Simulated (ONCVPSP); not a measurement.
# Pseudopotential generation for Mo: ONCV, PBE

Aim: build the potential from the settings below, then test how well it stands in for the atom: other configurations, scattering, ghost states and the plane-wave cutoff that it needs.

The numbers are computed with ONCVPSP 4.0.1 (PBE, fully relativistic, spin-unpolarised reference atom).

### Step 1. The atom and the settings

Typed settings, in words:

* element: molybdenum (Mo, Z = 42)
* type: optimised norm-conserving Vanderbilt (ONCV)
* frozen core: [Ar] 3d10 4s2
* valence charge: 12
* reference configuration: 4p6 4d5 5s0.75 (charge +0.25)
* partial waves: 5s: rc 2.90 bohr, ncon 4, nbas 8, qcut 1.8 1/bohr, 2 projectors, debl 0.7 Ha; 4p: rc 1.25 bohr, ncon 3, nbas 7, qcut 7.9 1/bohr, 1 projector; 4d: rc 1.70 bohr, ncon 4, nbas 9, qcut 6 1/bohr, 2 projectors, debl 3.5 Ha
* local potential: polynomial inside 0.85 bohr (lpopt 5, dvloc0 6 Ha)
* core correction: Teter function, fcfact 4.5, rcfact 1.45

An earlier all-electron run gives the scale for the radii.

All-electron outer shells of the reference configuration (PBE, scalar-relativistic, ld1.x):

```
shell  level (eV)  outermost node (bohr)  outermost maximum (bohr)
   4s      -65.91                   0.51                      0.99
   4p      -40.06                   0.52                      1.08
   5s       -5.45                   1.34                      2.89
   4d       -5.31                   0.53                      1.38
   5p       -2.16                   1.54                      3.91
```

### Step 2. The generation run

File Mo.dat:

```
# ATOM AND REFERENCE CONFIGURATION
# atsym  z   nc   nv     iexc    psfile
  Mo 42.00    7    3        4      upf
#
#   n    l    f
    1    0    2.00
    2    0    2.00
    2    1    6.00
    3    0    2.00
    3    1    6.00
    3    2   10.00
    4    0    2.00
    4    1    6.00
    4    2    5.00
    5    0    0.75
#
# PSEUDOPOTENTIAL AND OPTIMIZATION
# lmax
    2
#
#   l,   rc,      ep,       ncon, nbas, qcut
    0    2.90    0.00    4    8    1.80
    1    1.25    0.00    3    7    7.90
    2    1.70    0.00    4    9    6.00
#
# LOCAL POTENTIAL
# lloc, lpopt,  rc(5),   dvloc0
    4    5    0.85    6.00
#
# VANDERBILT-KLEINMAN-BYLANDER PROJECTORs
# l, nproj, debl
    0    2    0.70
    1    1    3.70
    2    2    3.50
#
# MODEL CORE CHARGE
# icmod, fcfact, rcfact
    3    4.50    1.45
#
# LOG DERIVATIVE ANALYSIS
# epsh1, epsh2, depsh
   -3.00    5.00    0.02
#
# OUTPUT GRID
# rlmax, drl
    6.00    0.01
#
# TEST CONFIGURATIONS
# ncnf
    4
# nvcnf
#   n    l    f
    3
    4    1    6.00
    4    2    5.00
    5    0    1.00
#
    3
    4    1    6.00
    4    2    5.00
    5    0    0.00
#
    3
    4    1    6.00
    4    2    4.00
    5    0    0.00
#
    3
    4    1    6.00
    4    2    3.00
    5    0    0.00
#
```

Launch:

```sh
$ oncvpspr.x < Mo.dat > Mo.out
```

The output, Mo.out (without the consistency checks and plot data):

```text
ONCVPSP  (Optimized Norm-Conservinng Vanderbilt PSeudopotential)
relativistic version 4.0.1

#   n    l    f        energy (Ha)
    1    0    2.00    -7.2817710D+02
    2    0    2.00    -1.0287060D+02
    2    1    6.00    -9.0721181D+01    -9.4637274D+01
    3    0    2.00    -1.7558152D+01
    3    1    6.00    -1.3780799D+01    -1.4425525D+01
    3    2   10.00    -8.1226468D+00    -8.2447036D+00
    4    0    2.00    -2.4210140D+00
    4    1    6.00    -1.4427798D+00    -1.5339076D+00
    4    2    5.00    -1.9206289D-01    -1.9964814D-01
    5    0    0.75    -2.0013275D-01

Reference configufation results
  iterations    26
  all-electron total energy (Ha)   -4.04915843D+03

Begin loop to  construct optimized pseudo wave functions
and semi-local pseudopoentials for all angular momenta

   Wellstate for l =  0  n =  6 kap= -1
     eigenvalue =   0.4999
     asymptotic potential =   0.9999
     half-point radius =  5.1596

Calculating optimized projector #   1

 for l=   0

    Fraction of norm inside rc  0.357766
    Optimizing pswf for qcut=   1.80 a_B^-1,  ecut=   1.62 Ha
    Residual kinetic energy error=  6.31D-03 Ha

    Energy error per electron        Cutoff
         Ha          eV             Ha
         0.01000     0.27211        1.35
         0.00100     0.02721        6.41
         0.00010     0.00272       18.71
         0.00001     0.00027       22.42

Calculating optimized projector #   2

 for l=   0

    Fraction of norm inside rc  0.268913
    Optimizing pswf for qcut=   1.80 a_B^-1,  ecut=   1.62 Ha
    Residual kinetic energy error=  5.83D-02 Ha

    Energy error per electron        Cutoff
         Ha          eV             Ha
         0.01000     0.27211        2.69
         0.00100     0.02721        7.87
         0.00010     0.00272       18.67
         0.00001     0.00027       28.66

Calculating optimized projector #   1

 for l=   1

    Fraction of norm inside rc  0.549403
    Optimizing pswf for qcut=   7.90 a_B^-1,  ecut=  31.17 Ha
    Residual kinetic energy error=  1.76D-04 Ha

    Energy error per electron        Cutoff
         Ha          eV             Ha
         0.01000     0.27211       18.59
         0.00100     0.02721       26.25
         0.00010     0.00272       42.11
         0.00001     0.00027      120.89

Calculating optimized projector #   1

 for l=   1

    Fraction of norm inside rc  0.578134
    Optimizing pswf for qcut=   7.90 a_B^-1,  ecut=  31.17 Ha
    Residual kinetic energy error=  1.92D-04 Ha

    Energy error per electron        Cutoff
         Ha          eV             Ha
         0.01000     0.27211       18.24
         0.00100     0.02721       26.30
         0.00010     0.00272       44.31
         0.00001     0.00027      136.32

   Wellstate for l =  2  n =  6 kap= -3
     eigenvalue =   3.3079
     asymptotic potential =   3.8079
     half-point radius =  3.0506

Calculating optimized projector #   1

 for l=   2

    Fraction of norm inside rc  0.469939
    Optimizing pswf for qcut=   6.01 a_B^-1,  ecut=  18.03 Ha
    Residual kinetic energy error=  5.15D-04 Ha

    Energy error per electron        Cutoff
         Ha          eV             Ha
         0.01000     0.27211       12.96
         0.00100     0.02721       16.94
         0.00010     0.00272       44.74
         0.00001     0.00027      102.82

Calculating optimized projector #   2

 for l=   2

    Fraction of norm inside rc  0.124519
    Optimizing pswf for qcut=   6.01 a_B^-1,  ecut=  18.03 Ha
    Residual kinetic energy error=  5.54D-03 Ha

    Energy error per electron        Cutoff
         Ha          eV             Ha
         0.01000     0.27211       16.73
         0.00100     0.02721       24.26
         0.00010     0.00272       82.89
         0.00001     0.00027      129.50

   Wellstate for l =  2  n =  6 kap=  2
     eigenvalue =   3.3004

Calculating optimized projector #   1

 for l=   2

    Fraction of norm inside rc  0.481099
    Optimizing pswf for qcut=   6.01 a_B^-1,  ecut=  18.03 Ha
    Residual kinetic energy error=  5.70D-04 Ha

    Energy error per electron        Cutoff
         Ha          eV             Ha
         0.01000     0.27211       13.11
         0.00100     0.02721       17.10
         0.00010     0.00272       47.81
         0.00001     0.00027      103.59

Calculating optimized projector #   2

 for l=   2

    Fraction of norm inside rc  0.125696
    Optimizing pswf for qcut=   6.01 a_B^-1,  ecut=  18.03 Ha
    Residual kinetic energy error=  5.92D-03 Ha

    Energy error per electron        Cutoff
         Ha          eV             Ha
         0.01000     0.27211       16.87
         0.00100     0.02721       25.91
         0.00010     0.00272       85.37
         0.00001     0.00027      130.02

Construct Vanderbilt / Kleinmman-Bylander projectors

B matrix Hermiticity error, ll=  0  kap= -1
   1   2    2.8328D-05

  Orthonormal projector coefficients  7.1293E+00  6.5648E-01

B matrix Hermiticity error, ll=  2  kap= -3
   1   2   -2.7970D-04

  Orthonormal projector coefficients -2.2797E+02  3.2334E+00

B matrix Hermiticity error, ll=  2  kap=  2
   1   2   -2.8379D-04

  Orthonormal projector coefficients -3.8882E+01  3.3788E+00

 Orthonormal scalar projector coefficients, l =  1
  6.5274E+00  9.7795E-04

 Orthonormal spin-orbit projector coefficients, l =  1
  1.5982E-01 -7.9884E-02

 Orthonormal scalar projector coefficients, l =  2
 -1.5227E+02  3.2342E+00 -5.6045E-03  4.5808E-05

 Orthonormal spin-orbit projector coefficients, l =  2
 -7.5722E+01  2.4467E-02  7.4567E-03 -4.0675E-03

Model core correction analysis
  based on d2Exc/dn_idn_j

d2excae - all-electron derivatives

   -2.147571D-02   -1.252954D-02   -1.959028D-03
   -1.252958D-02   -1.359131D-02   -9.314422D-03
   -1.958778D-03   -9.313076D-03   -2.374025D-02

d2excps - pseudofunction derivatives with no core correction

   -3.593237D-02   -1.978299D-02   -2.718294D-03
   -1.978338D-02   -1.996339D-02   -1.256088D-02
   -2.717436D-03   -1.255798D-02   -2.985610D-02

rms 2nd derivative error    6.786041E-03

rmatch, rhocmatch    0.8286    8.4452

Teter function model core charge with specified parameters

d2excps - pseudofunction derivatives with core correction

   -2.871656D-02   -1.769645D-02   -2.600749D-03
   -1.769657D-02   -1.936691D-02   -1.253685D-02
   -2.599881D-03   -1.253394D-02   -2.985240D-02

rms 2nd derivative error    4.691855E-03

Pseudoatom total energy  -46.787409

Diagnostic tests using Vanderbilt-Kleinman-Bylander pseudopotentials
  relativistic with J = L +/- 1/2 projectors

   l  kap   rcore       rmatch      e in        delta e    norm test   slope test

   0  -1   2.9102663   2.9986283  -0.2001328  -0.0000003   1.0000149   1.0000347
   0  -1   2.9102663   2.9986283   0.4998673   0.0000001   1.0001074   1.0001074

   1  -2   1.2520378   1.2900524  -1.4427798   0.0000286   0.9999990   1.0001453
   1   1   1.2520378   1.2900524  -1.5339076   0.0000678   1.0000028   1.0000859

   2  -3   1.7088834   1.7607689  -0.1920629   0.0000021   1.0000644   1.0001315
   2   2   1.7088834   1.7607689  -0.1996481   0.0000240   1.0001051   1.0001666
   2  -3   1.7088834   1.7607689   3.3079371   0.0001089   1.0002284   1.0002284
   2   2   1.7088834   1.7607689   3.3021028   0.0001459   1.0002273   1.0002273

Diagnostic tests using Vanderbilt-Kleinman-Bylander pseudopotentials
  relativistic with scalar and spin-orbit non-local projectors

   l  kap   rcore       rmatch      e in        delta e    norm test   slope test

   0  -1   2.9102663   2.9986283  -0.2001328  -0.0000003   1.0000149   1.0000347
   0  -1   2.9102663   2.9986283   0.4998673   0.0000001   1.0001074   1.0001074

   1  -2   1.2520378   1.2900524  -1.4427798  -0.0002040   0.9999909   0.9997954
   1   1   1.2520378   1.2900524  -1.5339076  -0.0001722   0.9999978   0.9997855

   2  -3   1.7088834   1.7607689  -0.1920629  -0.0014228   0.9999203   0.9906908
   2   2   1.7088834   1.7607689  -0.1996481   0.0061698   1.0019722   1.0416843
   2  -3   1.7088834   1.7607689   3.3079371  -0.0159212   1.0005641   1.0005641
   2   2   1.7088834   1.7607689   3.3021028   0.0272346   1.0012124   1.0012124

Ghost test for J = L + 1/2

 Testing for bound ghosts
   n   l    E NL Schr. Eq   E Basis Diag.   E Cutoff

       0                       -6.593209     30.77  WARNING - GHOST(-)
   1   0       -0.200133       -0.198526     30.77

   2   1       -1.442751       -1.441240     98.21

       2                     -192.698025    151.55  WARNING - GHOST(-)
   3   2       -0.192061       -0.183029    151.55

 Testing for highly-localized positive-energy ghosts
       l    <radius>/rc     E Basis Diag.   E Cutoff

       0        0.484258        1.468376     30.77  WARNING - GHOST(+)

Ghost test for J = L - 1/2

 Testing for bound ghosts
   n   l    E NL Schr. Eq   E Basis Diag.   E Cutoff

       0                       -6.593209     30.77  WARNING - GHOST(-)
   1   0       -0.200133       -0.198526     30.77

   2   1       -1.533840       -1.532714     98.21

       2                      -11.534356    151.55  WARNING - GHOST(-)
   3   2       -0.199624       -0.191217    151.55

 Testing for highly-localized positive-energy ghosts
       l    <radius>/rc     E Basis Diag.   E Cutoff

       0        0.484258        1.468376     30.77  WARNING - GHOST(+)

Test configuration 0

   n   l kap    f        eae           eps        diff
   1   0  -1  2.0000 -728.17709603
   2   0  -1  2.0000 -102.87059521
   2   1  -2  4.0000  -90.72118135
   2   1   1  2.0000  -94.63727354
   3   0  -1  2.0000  -17.55815223
   3   1  -2  4.0000  -13.78079899
   3   1   1  2.0000  -14.42552512
   3   2  -3  6.0000   -8.12264684
   3   2   2  4.0000   -8.24470355
   4   0  -1  2.0000   -2.42101396
   4   1  -2  4.0000   -1.44277985   -1.44275122    2.86E-05
   4   1   1  2.0000   -1.53390756   -1.53383974    6.78E-05
   4   2  -3  3.0000   -0.19206289   -0.19206081    2.08E-06
   4   2   2  2.0000   -0.19964814   -0.19962418    2.40E-05
   5   0  -1  0.7500   -0.20013275   -0.20013307   -3.23E-07

    Total energies and differences
      AE_ref= -4.04915843E+03  AE_tst= -4.04915843E+03  dif=  0.00E+00
      PS_ref= -4.67874089E+01  PS_tst= -4.67874089E+01  dif=  0.00E+00
      PSP excitation error=  0.00E+00

Test configuration 1

   n   l kap    f        eae           eps        diff
   1   0  -1  2.0000 -728.11971771
   2   0  -1  2.0000 -102.81411169
   2   1  -2  4.0000  -90.66464609
   2   1   1  2.0000  -94.58072088
   3   0  -1  2.0000  -17.50142694
   3   1  -2  4.0000  -13.72407619
   3   1   1  2.0000  -14.36880617
   3   2  -3  6.0000   -8.06599381
   3   2   2  4.0000   -8.18805275
   4   0  -1  2.0000   -2.36355244
   4   1  -2  4.0000   -1.38490739   -1.38519445   -2.87E-04
   4   1   1  2.0000   -1.47612212   -1.47639554   -2.73E-04
   4   2  -3  3.0000   -0.13499471   -0.13504916   -5.45E-05
   4   2   2  2.0000   -0.14248651   -0.14252295   -3.64E-05
   5   0  -1  1.0000   -0.15018118   -0.15011499    6.62E-05

    Total energies and differences
      AE_ref= -4.04915843E+03  AE_tst= -4.04920217E+03  dif= -4.37E-02
      PS_ref= -4.67874089E+01  PS_tst= -4.68311463E+01  dif= -4.37E-02
      PSP excitation error= -8.66E-06

Test configuration 2

   n   l kap    f        eae           eps        diff
   1   0  -1  2.0000 -728.36873317
   2   0  -1  2.0000 -103.05906700
   2   1  -2  4.0000  -90.90983340
   2   1   1  2.0000  -94.82598719
   3   0  -1  2.0000  -17.74736291
   3   1  -2  4.0000  -13.96999670
   3   1   1  2.0000  -14.61471453
   3   2  -3  6.0000   -8.31160840
   3   2   2  4.0000   -8.43365903
   4   0  -1  2.0000   -2.61219716
   4   1  -2  4.0000   -1.63497993   -1.63378568    1.19E-03
   4   1   1  2.0000   -1.72589805   -1.72456479    1.33E-03
   4   2  -3  3.0000   -0.37956763   -0.37935098    2.17E-04
   4   2   2  2.0000   -0.38747596   -0.38722356    2.52E-04
   5   0  -1  0.0000   -0.36114926   -0.36114926    0.00E+00

    Total energies and differences
      AE_ref= -4.04915843E+03  AE_tst= -4.04894892E+03  dif=  2.10E-01
      PS_ref= -4.67874089E+01  PS_tst= -4.65778029E+01  dif=  2.10E-01
      PSP excitation error= -1.02E-04

Test configuration 3

   n   l kap    f        eae           eps        diff
   1   0  -1  2.0000 -728.80435183
   2   0  -1  2.0000 -103.49918411
   2   1  -2  4.0000  -91.34964394
   2   1   1  2.0000  -95.26570715
   3   0  -1  2.0000  -18.18531639
   3   1  -2  4.0000  -14.40792366
   3   1   1  2.0000  -15.05270793
   3   2  -3  6.0000   -8.74998093
   3   2   2  4.0000   -8.87205803
   4   0  -1  2.0000   -3.03983833
   4   1  -2  4.0000   -2.05556006   -2.05437976    1.18E-03
   4   1   1  2.0000   -2.14804572   -2.14673770    1.31E-03
   4   2  -3  2.4000   -0.76160649   -0.76097605    6.30E-04
   4   2   2  1.6000   -0.77081129   -0.77014506    6.66E-04
   5   0  -1  0.0000   -0.65045740   -0.65045740    0.00E+00

    Total energies and differences
      AE_ref= -4.04915843E+03  AE_tst= -4.04838076E+03  dif=  7.78E-01
      PS_ref= -4.67874089E+01  PS_tst= -4.60100698E+01  dif=  7.77E-01
      PSP excitation error=  3.33E-04

Test configuration 4

   n   l kap    f        eae           eps        diff
   1   0  -1  2.0000 -729.32414555
   2   0  -1  2.0000 -104.02596460
   2   1  -2  4.0000  -91.87603042
   2   1   1  2.0000  -95.79197061
   3   0  -1  2.0000  -18.70627714
   3   1  -2  4.0000  -14.92878958
   3   1   1  2.0000  -15.57376775
   3   2  -3  6.0000   -9.27172139
   3   2   2  4.0000   -9.39387183
   4   0  -1  2.0000   -3.53757171
   4   1  -2  4.0000   -2.54230592   -2.54145954    8.46E-04
   4   1   1  2.0000   -2.63722949   -2.63628349    9.46E-04
   4   2  -3  1.8000   -1.20485596   -1.20378494    1.07E-03
   4   2   2  1.2000   -1.21540709   -1.21429581    1.11E-03
   5   0  -1  0.0000   -0.98093058   -0.98093058    0.00E+00

    Total energies and differences
      AE_ref= -4.04915843E+03  AE_tst= -4.04739804E+03  dif=  1.76E+00
      PS_ref= -4.67874089E+01  PS_tst= -4.50282170E+01  dif=  1.76E+00
      PSP excitation error=  1.19E-03
```

It took 8 s on 1 thread, shared host.

Densities times 4π (e/bohr³); a dash where the program caps the true core:

```tsv
r (bohr)	pseudo valence	true core	model core
0.145	0.3347	–	36.29
0.435	3.227	–	24.98
0.725	7.589	17.82	11.49
1.015	7.927	3.232	3.279
1.305	4.752	1	0.4858
1.595	2.257	0.2928	0.02019
1.885	1.072	0.07937	0.0004112
2.175	0.5436	0.02067	0.000334
2.465	0.3011	0.005288	8.968e-06
2.755	0.1787	0.001343	2.335e-05
3.045	0.1111	0.0003408	3.694e-07
3.335	0.07117	8.651e-05	3.068e-06
3.625	0.04642	2.197e-05	0
```

### Step 3. Transferability, from the output's test configurations

Energies count from the reference configuration 4p6 4d5 5s0.75; the error is all-electron less pseudo.

| valence configuration | charge | ΔE all-electron (eV) | error AE − PS (meV) |
| --- | --- | --- | --- |
| 4p6 4d5 5s1 | 0 | -1.190 | -0.2 |
| 4p6 4d5 5s0 | +1 | 5.701 | -2.8 |
| 4p6 4d4 5s0 | +2 | 21.162 | +9.1 |
| 4p6 4d3 5s0 | +3 | 47.902 | +32 |

### Step 4. Does it scatter like the atom?

Taken from the files of the generation run. The phase is arctan(r·R′/R) of the radial function R, unwrapped, with energies in Ha. A pole is an energy at which the radial function vanishes at the test radius. The pseudo phase is shifted by a multiple of π to meet the all-electron one at the reference energy. Levels narrower than the energy grid can be missing from the poles. The last column is the largest difference on the grid between −0.5 and +0.5 Ha.

```tsv
channel	radius (bohr)	reference (Ha)	poles AE	poles PS	window around the reference with phases within 0.05 rad (Ha)	largest difference near zero (rad)
s	2.95	-0.20	-2.41, 0.72, 4.30	0.72, 1.51, 4.71	-2.4 to 1.3	0.000
p3/2	1.27	-1.44	2.20	1.73	below 2.4	0.009
p1/2	1.27	-1.53	1.90	1.51	below 2.4	0.010
d5/2	1.73	-0.19	1.24	1.24	the whole range	0.000
d3/2	1.73	-0.20	1.21	1.21	the whole range	0.000
```

Phases (rad) along the scan:

```tsv
E (Ha)	p1/2 AE	p1/2 PS	d3/2 AE	d3/2 PS
-2.98	-0.035	-0.055	1.216	1.217
-2.54	-0.456	-0.466	1.163	1.163
-2.10	-0.794	-0.797	1.081	1.081
-1.66	-1.025	-1.025	0.938	0.939
-1.22	-1.178	-1.178	0.645	0.646
-0.78	-1.284	-1.286	-0.025	-0.024
-0.34	-1.361	-1.365	-0.834	-0.834
0.10	-1.419	-1.427	-1.230	-1.230
0.54	-1.466	-1.478	-1.416	-1.416
0.98	-1.505	-1.522	-1.527	-1.526
1.42	-1.539	-1.563	-1.607	-1.607
1.86	-1.569	-1.602	-1.678	-1.678
2.30	-1.596	-1.643	-1.753	-1.753
2.74	-1.622	-1.690	-1.847	-1.847
3.18	-1.647	-1.749	-1.991	-1.991
3.62	-1.673	-1.835	-2.269	-2.269
4.06	-1.699	-1.985	-2.909	-2.908
4.50	-1.728	-2.335	-3.754	-3.751
4.94	-1.760	-3.273	-4.177	-4.174
```

### Step 5. Plane-wave cutoff and ghosts

From the same output: the cutoffs (Ha) at which the residual kinetic energy of the hardest occupied pseudo-wave falls to 1 and 0.1 mHa per electron are 26 Ha and 48 Ha.

The program's own ghost test: GHOST(-) flagged for s at -179.4 eV, d5/2 at -5243.6 eV, d3/2 at -313.9 eV; GHOST(+) flagged for s at 40.0 eV.

Cutoff (Ha) at which the first wave of each channel reaches a given error (Ha per electron):

```tsv
error	s	p	d
1.0e-02	1.3	18.6	13.0
3.2e-03	2.2	22.9	15.0
1.0e-03	6.4	26.3	16.9
3.2e-04	15.9	29.6	20.2
1.0e-04	18.7	42.1	44.7
3.2e-05	20.4	96.1	92.4
1.0e-05	22.4	120.9	102.8
```

### Step 6. What came out

```
                                                quantity                                                     value
  cutoffs for 1 and 0.1 mHa per electron, occupied waves                                           26 Ha and 48 Ha
                                            bound ghosts  s at -179.41 eV, d5/2 at -5243.58 eV, d3/2 at -313.87 eV
                                          GHOST(+) flags                                                s at 40 eV
                            largest test error (AE − PS)                                  +32 meV, for 4p6 4d3 5s0
largest phase difference near zero energy, channels read                                                 0.010 rad
 rms error of d²Exc/dn², without and with the model core                                         6.79 and 4.69 mHa
```

In words: It has a bound ghost (s, d5/2, d3/2), a state that the atom doesn't have, and that rules the file out. By total energies transferability is fair: the largest error is 32 meV on 47.9 eV, for 4p6 4d3 5s0. That test lies far up in energy; among those under 40 eV, nearer to bonding, the largest error is 9.1 meV. The potential is of middling hardness: the looser tolerance needs 26 Ha. At the looser tolerance the 4p wave is the slowest; 4d needs 17 Ha. Near zero energy the phases of the channels with partial waves agree within 0.010 rad. The program also flags highly localised states, GHOST(+) (s). These are tests on the free atom; a crystal test is still owed.
